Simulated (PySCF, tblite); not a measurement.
# C4H15AlN2Si2: geometry, infrared bands and NMR shifts, part 2 of 2

tblite 0.8.0 and PySCF 2.14.0. Atoms count from 0. The steps go on from the part before.

## Step 4: Nuclear shieldings: PBE0/pcSseg-1

What the job is given:

```
{"job": {"kind": "nmr", "xc": "PBE0", "basis": "pcSseg-1"}, "charge": 0, "multiplicity": 1}
C     -2.327273    -1.152266     1.103944
C     -2.367678    -0.494709    -0.283698
C     -3.586748     0.428290    -0.429743
Al    -0.764738     0.667895    -0.660805
N      0.948093     0.336125    -0.190391
Si     1.654231    -0.731180     0.984198
C      3.504104    -0.351665     0.709200
N      3.580811     0.460555    -0.486826
Si     2.178609     1.243217    -1.070097
H     -2.314571    -0.394522     1.887706
H     -3.196994    -1.792865     1.263658
H     -1.426934    -1.757543     1.212668
H     -2.489373    -1.310276    -1.016417
H     -3.552745     0.947545    -1.390180
H     -4.525612    -0.124181    -0.368895
H     -3.585516     1.186337     0.354429
H     -1.002796     2.003942    -1.404001
H      1.242091    -0.373873     2.349883
H      1.363157    -2.142579     0.694528
H      3.934156     0.175422     1.569477
H      4.097175    -1.261025     0.572236
H      4.508830     0.767172    -0.727474
H      2.048811     1.017417    -2.516126
H      2.069175     2.672531    -0.732588
```

Method: GIAO PBE0/pcSseg-1 NMR shielding, non-relativistic, gas phase.

Standard output:

```text
coarse grid: 20640 points
cycle   1  E = -1091.5429813853  dE =  7.229e-01  |g| = 7.273e-01  |ddm| = 4.414e+00
cycle   2  E = -1091.3873219516  dE =  1.557e-01  |g| = 1.086e+00  |ddm| = 1.551e+00
cycle   3  E = -1091.6630700805  dE = -2.757e-01  |g| = 1.340e-01  |ddm| = 1.039e+00
cycle   4  E = -1091.6667035220  dE = -3.633e-03  |g| = 5.409e-02  |ddm| = 1.568e-01
cycle   5  E = -1091.6673815200  dE = -6.780e-04  |g| = 1.319e-02  |ddm| = 5.510e-02
cycle   6  E = -1091.6674159844  dE = -3.446e-05  |g| = 4.278e-03  |ddm| = 1.471e-02
cycle   7  E = -1091.6674198575  dE = -3.873e-06  |g| = 7.245e-04  |ddm| = 3.664e-03
final grid: 183144 points
cycle   8  E = -1091.7147853148  dE = -3.268e-05  |g| = 9.983e-03  |ddm| = 2.685e-02
cycle   9  E = -1091.7147653114  dE =  2.000e-05  |g| = 1.356e-02  |ddm| = 2.032e-02
cycle  10  E = -1091.7148097868  dE = -4.448e-05  |g| = 1.258e-03  |ddm| = 1.194e-02
cycle  11  E = -1091.7148101073  dE = -3.204e-07  |g| = 3.611e-04  |ddm| = 1.183e-03
cycle  12  E = -1091.7148101346  dE = -2.738e-08  |g| = 9.965e-05  |ddm| = 3.660e-04
cycle  13  E = -1091.7148101367  dE = -2.044e-09  |g| = 3.273e-05  |ddm| = 9.984e-05
cycle  14  E = -1091.7148101369  dE = -2.187e-10  |g| = 6.988e-06  |ddm| = 3.176e-05
converged SCF energy = -1091.7148101369

GIAO shielding tensors (ppm)
atom      isotropic    diamagn.    paramagn.     s11        s22        s33       span
  0 C      165.366     249.585     -84.219    151.079    161.166    183.852     32.772
  1 C      168.767     251.202     -82.435    159.760    163.496    183.045     23.286
  2 C      164.070     246.680     -82.610    150.439    159.388    182.381     31.942
  3 Al     338.003     800.182    -462.178    294.447    345.549    374.014     79.566
  4 N      214.527     331.965    -117.438    139.146    230.207    274.229    135.084
  5 Si     375.947     880.449    -504.502    328.831    368.797    430.214    101.383
  6 C      157.121     250.152     -93.031    137.466    140.607    193.289     55.823
  7 N      254.198     321.998     -67.801    204.235    236.028    322.330    118.094
  8 Si     365.860     879.323    -513.463    322.472    357.517    417.591     95.119
  9 H       30.733      32.646      -1.913     27.708     28.843     35.648      7.940
 10 H       30.168      30.274      -0.106     25.798     27.692     37.016     11.218
 11 H       29.872      33.246      -3.374     24.335     29.395     35.888     11.553
 12 H       30.680      33.672      -2.992     26.545     29.493     36.003      9.458
 13 H       29.928      29.373       0.555     25.245     28.108     36.431     11.186
 14 H       30.115      27.978       2.138     25.923     27.646     36.778     10.855
 15 H       30.821      29.990       0.830     27.143     29.064     36.255      9.112
 16 H       26.827      32.071      -5.244     22.501     26.330     31.650      9.149
 17 H       26.516      30.611      -4.095     22.708     25.161     31.678      8.969
 18 H       26.415      30.785      -4.370     22.119     25.245     31.880      9.761
 19 H       28.726      29.229      -0.504     23.397     26.584     36.195     12.798
 20 H       28.643      28.845      -0.203     23.655     26.425     35.847     12.192
 21 H       31.783      28.644       3.139     21.358     29.346     44.645     23.287
 22 H       26.205      29.612      -3.407     22.298     24.280     32.038      9.740
 23 H       26.094      29.471      -3.377     22.322     24.127     31.832      9.510
```

Run time: 2.5 min. Hardware: 1 thread of Arm Neoverse N1, shared host; peak memory 1.1 GiB.

The references, computed at this level on geometries of the same kind, shield at (ppm): 1H TMS 31.72, 13C TMS 186.9, 29Si TMS 349.2, 15N NH3 267.7, 27Al AlH4- 490.0. Their shielding less the atom's gives the shift. The references are single molecules in the gas phase, so shifts against H2O, NH3, PH3, H3PO4 or CFCl3 are not on the usual liquid scales and can be off by tens of ppm. Shifts against hydride references such as AlH4− lie on their own scale. Atoms listed in one row are averaged.

```
                      atoms                                                   environment  σ (ppm)  δ (ppm)
                         C6                                    sp3 CH2 bonded to N and Si    157.1     29.8
                     C0, C2                                                 methyl carbon    164.7     22.2
                         C1                                           sp3 CH bonded to Al    168.8     18.2
                   H22, H23     hydrogen on a silicon bonded to 2 N, in a 5-membered ring    26.15     5.57
                   H17, H18    hydrogen on a silicon bonded to C, N, in a 5-membered ring    26.47     5.25
                        H16                       hydrogen on an aluminium bonded to C, N    26.83     4.89
                   H19, H20                     hydrogen on an sp3 CH2 bonded to N and Si    28.68     3.03
H9, H10, H11, H13, H14, H15                                   hydrogen on a methyl carbon    30.27     1.44
                        H12                            hydrogen on an sp3 CH bonded to Al    30.68     1.04
                        H21  hydrogen on a nitrogen bonded to C, Si, in a 5-membered ring    31.78    -0.07
                        Al3                                   aluminium bonded to C, N, H    338.0    152.0
                         N4             nitrogen bonded to Al, 2 Si, in a 5-membered ring    214.5     53.2
                         N7             nitrogen bonded to C, Si, H, in a 5-membered ring    254.2     13.5
                        Si8              silicon bonded to 2 N, 2 H, in a 5-membered ring    365.9    -16.7
                        Si5             silicon bonded to C, N, 2 H, in a 5-membered ring    375.9    -26.8
```

Charges from the same density, by scheme (e):

```
 atoms  Mulliken    IAO  Hirshfeld  ESP fit
C0, C2     -0.24  -0.40      -0.12    -0.35
    C1     -0.68  -0.43      -0.16     0.20
   Al3      1.03   0.89       0.54     0.68
    N4     -1.15  -1.05      -0.41    -0.60
   Si5      0.79   0.89       0.37     0.43
    C6     -0.31  -0.43      -0.12     0.00
    N7     -0.68  -0.68      -0.25    -0.68
   Si8      0.89   1.02       0.38     0.68
```

Mayer bond orders: C0–C1 1.03, C1–C2 1.01, C1–Al3 0.81, Al3–N4 0.88, N4–Si5 0.93, Si5–C6 0.90, C6–N7 0.94, N7–Si8 1.02, Si8–N4 0.85.

Ring of atoms N4, Si5, C6, N7, Si8: NICS(0) -5.7, NICS(1) -2.3, NICS(1)zz -2.2 ppm (means of both faces).

The fields below are evaluated on a grid from the run's orbitals.

Frontier orbitals at PBE0/pcSseg-1, with the share of their density that lies nearest to each atom:

```
orbital  energy (eV)                                                    lies on
   HOMO        -6.58  N7 60 %; H19, H21 about 8 % each; H20, H23 about 6 % each
   LUMO        -0.83                                 Al3 44 %; H16 15 %; N4 7 %
```

ELF in a plane through or near 14 of the atoms.

Ten even steps from ' ' (0.00) to '@' (1.00):
```
                                                        
                                                        
                                                        
                                                        
                    ::--::    --@@##..**@@##            
          ::::    ..==**++..  ##@@@@==@@@@@@--          
        ::##%%====--..::**::  %%@@@@==@@@@@@==          
        ::##%%==%%**%%##....  ..####::##%%==            
        ..==**::####--::--::    ..**%%**..              
          ..**##++::==%%%%++::::**##--++--==@@@@++      
      ..**##++--++..****==%%::  ##@@--@@##%%@@@@@@      
      ##@@@@##++%%..++%%##**--%%..##++##..++@@@@##      
      **@@@@**##==##::****::::##  --..**%%##++++::      
        ==--  ::  **........==++**::  @@@@@@--          
              ..::====--  ==@@@@@@##  %%@@@@--          
                ::====::  --@@@@@@%%  ::%%##..          
                  ..        %%@@@@**                    
                              --..                      
                                                        
                                                        
```
The map spans 14.3 Å across and 10.2 Å up, centred on the molecule. Atoms in the plane (x, y in Å): C0 (2.4, 1.4), C1 (2.4, 0.0), C2 (3.6, -0.8), Al3 (0.7, -1.0), N4 (-1.0, -0.4), Si5 (-1.6, 1.2), C6 (-3.5, 0.9), N7 (-3.6, -0.5), Si8 (-2.3, -1.6), H10 (3.3, 2.0), H11 (1.5, 2.0), H13 (3.5, -1.9), H14 (4.5, -0.4), H21 (-4.5, -0.9).

On the surface of density 0.002 e/bohr³ the electrostatic potential runs from -0.78 V near N7 to 2.28 V near Al3.

## Step 5: Outcome

This closing draws on all 2 parts.

| quantity | value |
| --- | --- |
| strongest single infrared mode (GFN2-xTB) | 873 cm⁻¹, 688 km/mol |
| zero-point energy (GFN2-xTB) | 111.9 kcal/mol |
| 13C shifts against TMS (PBE0/pcSseg-1, means over atoms taken as alike) | 29.8, 22.2, 18.2 ppm |
| 1H shifts against TMS (PBE0/pcSseg-1, means over atoms taken as alike) | 5.57, 5.25, 4.89, 3.03, 1.44, 1.04, -0.07 ppm |
| 27Al shifts against AlH4- (PBE0/pcSseg-1) | 152.0 ppm |
| 15N shifts against NH3 (PBE0/pcSseg-1) | 53.2, 13.5 ppm |
| 29Si shifts against TMS (PBE0/pcSseg-1) | -16.7, -26.8 ppm |
| surface potential, least and greatest | -0.78 V and 2.28 V |

**Reading.** Over 298 steps the energy fell by 0.915 eV; of the close pairs, Al3–N4 changed most, 1.915 to 1.807 Å. No mode is imaginary among the 66: a minimum at this level. The strongest single mode, at 873 cm⁻¹, is carried by N4, Si8, N7. GFN2-xTB is a fitted tight-binding method: band positions and strengths are rough. Its intensities can rank the bands wrongly. The most deshielded carbon is C6 (sp3 CH2 bonded to N and Si), at 29.8 ppm: pulled downfield by the heteroatom. At PBE0/pcSseg-1: Shielding is most anisotropic at N4 (span 135 ppm, paramagnetic term -117 ppm). At PBE0/pcSseg-1, counted by nearest atom on the grid, the HOMO lies on N7 60 %; H19, H21 about 8 % each, the LUMO on Al3 44 %; H16 15 %.
